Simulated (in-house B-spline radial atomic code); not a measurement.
# Excited states and polarisability of Pa⁸¹⁺ by several methods

How far do the methods of linear response differ for Pa⁸¹⁺? Each gives excitation energies, polarisability and C6.

The numbers are computed with in-house B-spline radial atomic code version 1 (linear response of a closed shell, each method with its own adiabatic kernel; non-relativistic; B-spline basis; no spin-orbit coupling, no double excitations; only terms of natural parity, (−1)^L, with L up to 3 are computed), except any that are marked as measured or tabulated.

### 1 What is computed

| Property | Result |
| --- | --- |
| element | protactinium (Z = 91) |
| charge | +81 |
| configuration | [He] 2s2 2p6 |
| runs | TDHF; PBE; LC-ωPBE; CAM-B3LYP; BP86 |

Outer shells as boxes (Hund's rule):

Pa⁸¹⁺
```
[He] core
2s [↑↓]
2p [↑↓][↑↓][↑↓]
```

Rows of excitations, here in order of energy, give L, multiplicity, 0 for full response or 1 for Tamm-Dancoff, hole, particle, weight of that channel, energy (hartree) and multipole strength; threshold is minus the highest occupied level of the method. polarisability lists the dipole (1), quadrupole (2) and octupole (3) values; f_sum adds the dipole strengths of the shells that respond, at most the outer three principal shells; real and imaginary give α at real and imaginary frequencies.

### 2 TDHF

Settings, as recorded:

```ini
Z = 91
electrons = 10.0
configuration = [He] 2s2 2p6
hamiltonian = nr
method = hf
box_radius = 1.77
intervals = 49
```

Run with:

```sh
python run_td.py task.json out
```

One command runs all members of the session, one after another, from task.json.

From the run's result record (rounded, not every field):

```text
{
  "status": "converged",
  "c6 [hartree bohr^6]": 2.203468e-07,
  "f_sum": 9.97076,
  "imaginary [hartree, bohr^3]": {
    "u": [0.0, 22.3, 52.0, 89.1, 149.0, 223.0, 334.0, 520.0, 743.0, 1110.0, 1860.0, 3710.0],
    "alpha": [2.26926e-05, 2.26554e-05, 2.24919e-05, 2.21142e-05, 2.11512e-05, 1.95258e-05, 1.66959e-05, 1.22761e-05, 8.46833e-06, 4.94148e-06, 2.15836e-06, 6.27172e-07]
  },
  "real [hartree, bohr^3]": {"omega": [50.0, 125.0, 200.0, 275.0, 350.0, 400.0, 450.0], "alpha": [2.28815e-05, 2.39321e-05, 2.61894e-05, 3.0473e-05, 3.91886e-05, 5.14928e-05, 8.26265e-05]},
  "excitations": [
    [1, 3, 0, "2p", "3s", 0.998, 499.159, 0.0],
    [1, 3, 1, "2p", "3s", 0.998, 499.161, 0.0],
    [1, 1, 0, "2p", "3s", 0.996, 499.677, 0.19129],
    [1, 1, 1, "2p", "3s", 0.996, 499.678, 0.19059],
    [0, 3, 0, "2p", "3p", 0.983, 503.662, 0.0],
    [0, 3, 1, "2p", "3p", 0.983, 503.666, 0.0],
    [2, 3, 0, "2p", "3p", 0.999, 504.657, 0.0],
    [2, 3, 1, "2p", "3p", 0.999, 504.659, 0.0],
    [2, 1, 0, "2p", "3p", 0.999, 505.117, 0.0063404],
    [2, 1, 1, "2p", "3p", 0.999, 505.117, 0.0063319],
    [0, 1, 0, "2p", "3p", 0.996, 508.777, 0.0],
    [0, 1, 1, "2p", "3p", 0.996, 508.815, 0.0],
    [1, 3, 0, "2p", "3d", 0.993, 511.384, 0.0],
    [1, 3, 1, "2p", "3d", 0.993, 511.385, 0.0],
    "... 82 more rows left out ..."
  ],
  "polarisability [au]": {"1": 2.269256e-05, "2": 1.496041e-07, "3": 1.380581e-09},
  "threshold [hartree]": 890.6622,
  "highest [hartree]": ["2p", -890.6622],
  "lowest_empty [hartree]": -384.0385,
  "responding_from_n": 1,
  "orbital_gaps [hartree]": {"2p-3s": 506.6237, "2p-3p": 512.7243, "2p-3d": 520.9734, "2p-4f": 685.4004}
}
```

It took 0.2 s on 1 thread of Arm Neoverse N1, shared host; peak memory 0.17 GiB.

The first dipole-allowed state is 2p→3s ¹P, 13596.9 eV (f = 0.191). Without spin-orbit coupling the levels of so heavy an atom are a model. α = 2.269e-05 bohr³.

The same in eV, as far as full and Tamm-Dancoff orders agree and the box is not felt:

```tsv
state	weight	full (eV)	Tamm-Dancoff (eV)	f
2p→3s ³P	1.00	13582.8	13582.9	-
2p→3s ¹P	1.00	13596.9	13596.9	0.191
2p→3p ³S	0.98	13705.4	13705.5	-
2p→3p ³D	1.00	13732.4	13732.5	-
2p→3p ¹D	1.00	13744.9	13744.9	-
2p→3p ¹S	1.00	13844.5	13845.5	-
2p→3d ³P	0.99	13915.5	13915.5	-
2p→3d ³F	1.00	13929.1	13929.2	-
2p→3d ¹F	1.00	13946.7	13946.7	-
2p→3d ¹P	0.99	14023.3	14024.0	4.05
2s→3s ³S	0.98	14074.1	14074.2	-
2s→3s ¹S	1.00	14102.4	14102.7	-
2s→3p ³P	0.99	14225.2	14225.3	-
2s→3p ¹P	0.99	14236.4	14236.4	0.493
```

### 3 PBE

Settings: those of step 2 with these lines changed.

```diff
@@ -4,3 +4,3 @@
 hamiltonian = nr
-method = hf
+method = pbe,pbe
 box_radius = 1.77
```

Results of the run:

```text
{
  "status": "converged",
  "c6 [hartree bohr^6]": 2.213991e-07,
  "f_sum": 9.97077,
  "excitations": [
    [1, 3, 0, "2p", "3s", 1.0, 496.474, 0.0],
    [1, 3, 1, "2p", "3s", 1.0, 496.475, 0.0],
    [1, 1, 0, "2p", "3s", 0.998, 496.972, 0.14811],
    [1, 1, 1, "2p", "3s", 0.998, 496.973, 0.14737],
    [0, 3, 0, "2p", "3p", 0.999, 501.56, 0.0],
    [0, 3, 1, "2p", "3p", 0.999, 501.562, 0.0],
    [2, 3, 0, "2p", "3p", 1.0, 501.978, 0.0],
    [2, 3, 1, "2p", "3p", 1.0, 501.979, 0.0],
    "... 88 more rows left out ..."
  ],
  "polarisability [au]": {"1": 2.277217e-05, "2": 1.506941e-07, "3": 1.393822e-09},
  "threshold [hartree]": 883.2635,
  "highest [hartree]": ["2p", -883.2635],
  "lowest_empty [hartree]": -386.5584,
  "orbital_gaps [hartree]": {"2p-3s": 496.7051, "2p-3p": 502.3639, "2p-3d": 510.1756, "2p-4f": 676.6398}
}
```

It took 0.2 s on 1 thread of Arm Neoverse N1, shared host; peak memory 0.17 GiB.

The first dipole-allowed state is 2p→3s ¹P, 13523.3 eV (f = 0.148). Without spin-orbit coupling the levels of so heavy an atom are a model. α = 2.277e-05 bohr³.

### 4 LC-ωPBE

Settings: those of step 3 with these lines changed.

```diff
@@ -4,3 +4,3 @@
 hamiltonian = nr
-method = pbe,pbe
+method = lc_wpbe
 box_radius = 1.77
```

Results of the run:

```text
{
  "status": "converged",
  "c6 [hartree bohr^6]": 2.214407e-07,
  "f_sum": 9.97077,
  "excitations": [
    [1, 3, 0, "2p", "3s", 1.0, 496.411, 0.0],
    [1, 3, 1, "2p", "3s", 1.0, 496.412, 0.0],
    [1, 1, 0, "2p", "3s", 0.998, 496.909, 0.14781],
    [1, 1, 1, "2p", "3s", 0.998, 496.911, 0.14706],
    [0, 3, 0, "2p", "3p", 0.999, 501.516, 0.0],
    [0, 3, 1, "2p", "3p", 0.999, 501.517, 0.0],
    [2, 3, 0, "2p", "3p", 1.0, 501.93, 0.0],
    [2, 3, 1, "2p", "3p", 1.0, 501.931, 0.0],
    [2, 1, 0, "2p", "3p", 1.0, 502.38, 0.0057911],
    [2, 1, 1, "2p", "3p", 1.0, 502.38, 0.0057876],
    [0, 1, 0, "2p", "3p", 0.944, 505.893, 0.0],
    [0, 1, 1, "2p", "3p", 0.943, 505.927, 0.0],
    "... 84 more rows left out ..."
  ],
  "polarisability [au]": {"1": 2.277522e-05, "2": 1.5072e-07, "3": 1.394229e-09},
  "threshold [hartree]": 883.4378,
  "highest [hartree]": ["2p", -883.4378],
  "lowest_empty [hartree]": -386.3408,
  "orbital_gaps [hartree]": {"2p-3s": 497.097, "2p-3p": 502.7662, "2p-3d": 510.5745, "2p-4f": 676.9966}
}
```

It took 0.3 s on 1 thread of Arm Neoverse N1, shared host; peak memory 0.17 GiB.

The first dipole-allowed state is 2p→3s ¹P, 13521.6 eV (f = 0.148). Without spin-orbit coupling the levels of so heavy an atom are a model. α = 2.278e-05 bohr³.

### 5 CAM-B3LYP

Settings: those of step 4 with these lines changed.

```diff
@@ -4,3 +4,3 @@
 hamiltonian = nr
-method = lc_wpbe
+method = camb3lyp
 box_radius = 1.77
```

Results of the run:

```text
{
  "status": "converged",
  "c6 [hartree bohr^6]": 2.211445e-07,
  "f_sum": 9.97077,
  "excitations": [
    [1, 3, 0, "2p", "3s", 1.0, 495.858, 0.0],
    [1, 3, 1, "2p", "3s", 1.0, 495.859, 0.0],
    [1, 1, 0, "2p", "3s", 0.999, 496.588, 0.13509],
    [1, 1, 1, "2p", "3s", 0.999, 496.59, 0.13429],
    [0, 3, 0, "2p", "3p", 0.996, 501.032, 0.0],
    [0, 3, 1, "2p", "3p", 0.996, 501.035, 0.0],
    [2, 3, 0, "2p", "3p", 1.0, 501.641, 0.0],
    [2, 3, 1, "2p", "3p", 1.0, 501.642, 0.0],
    "... 88 more rows left out ..."
  ],
  "polarisability [au]": {"1": 2.27531e-05, "2": 1.504486e-07, "3": 1.390902e-09},
  "threshold [hartree]": 884.8258,
  "highest [hartree]": ["2p", -884.8258],
  "lowest_empty [hartree]": -387.1514,
  "orbital_gaps [hartree]": {"2p-3s": 497.6744, "2p-3p": 503.7178, "2p-3d": 512.1153, "2p-4f": 674.2583}
}
```

Wall time 0.4 s (1 thread of Arm Neoverse N1, shared host); peak memory 0.17 GiB.

The first dipole-allowed state is 2p→3s ¹P, 13512.8 eV (f = 0.135). Without spin-orbit coupling the levels of so heavy an atom are a model. α = 2.275e-05 bohr³.

### 6 BP86

Settings: those of step 5 with these lines changed.

```diff
@@ -4,3 +4,3 @@
 hamiltonian = nr
-method = camb3lyp
+method = b88,p86
 box_radius = 1.77
```

Results of the run:

```text
{
  "status": "converged",
  "c6 [hartree bohr^6]": 2.213122e-07,
  "f_sum": 9.97077,
  "excitations": [
    [1, 3, 0, "2p", "3s", 1.0, 496.708, 0.0],
    [1, 3, 1, "2p", "3s", 1.0, 496.709, 0.0],
    [1, 1, 0, "2p", "3s", 0.998, 497.196, 0.15159],
    [1, 1, 1, "2p", "3s", 0.998, 497.197, 0.15078],
    [0, 3, 0, "2p", "3p", 0.999, 501.777, 0.0],
    [0, 3, 1, "2p", "3p", 0.999, 501.779, 0.0],
    [2, 3, 0, "2p", "3p", 1.0, 502.189, 0.0],
    [2, 3, 1, "2p", "3p", 1.0, 502.19, 0.0],
    "... 88 more rows left out ..."
  ],
  "polarisability [au]": {"1": 2.276573e-05, "2": 1.506279e-07, "3": 1.392772e-09},
  "threshold [hartree]": 883.3574,
  "highest [hartree]": ["2p", -883.3574],
  "lowest_empty [hartree]": -386.4064,
  "orbital_gaps [hartree]": {"2p-3s": 496.9511, "2p-3p": 502.6054, "2p-3d": 510.3691, "2p-4f": 676.6957}
}
```

Run time: 0.2 s. Hardware: 1 thread of Arm Neoverse N1, shared host; peak memory 0.17 GiB.

The first dipole-allowed state is 2p→3s ¹P, 13529.4 eV (f = 0.152). Without spin-orbit coupling the levels of so heavy an atom are a model. α = 2.277e-05 bohr³.

### 7 What came out

```csv
run,threshold (eV),2p→3s ¹P (eV),"2p→3s ³P, Tamm-Dancoff (eV)",α (bohr³),C6 (hartree bohr⁶),time
TDHF,24236.2,13596.9,13582.9,2.269e-05,2.203e-07,0.2 s
PBE,24034.8,13523.3,13509.8,2.277e-05,2.214e-07,0.2 s
LC-ωPBE,24039.6,13521.6,13508.0,2.278e-05,2.214e-07,0.3 s
CAM-B3LYP,24077.3,13512.8,13493.0,2.275e-05,2.211e-07,0.4 s
BP86,24037.4,13529.4,13516.1,2.277e-05,2.213e-07,0.2 s
```

α runs from 2.27e-05 (TDHF) to 2.28e-05 bohr³ (LC-ωPBE). The semilocal functionals put the threshold at 24034.8 to 24037.4 eV, under Hartree-Fock's 24236.2 eV, through self-interaction. Relativity is absent, so for an element this heavy the values are those of a model, not of the real ion. 
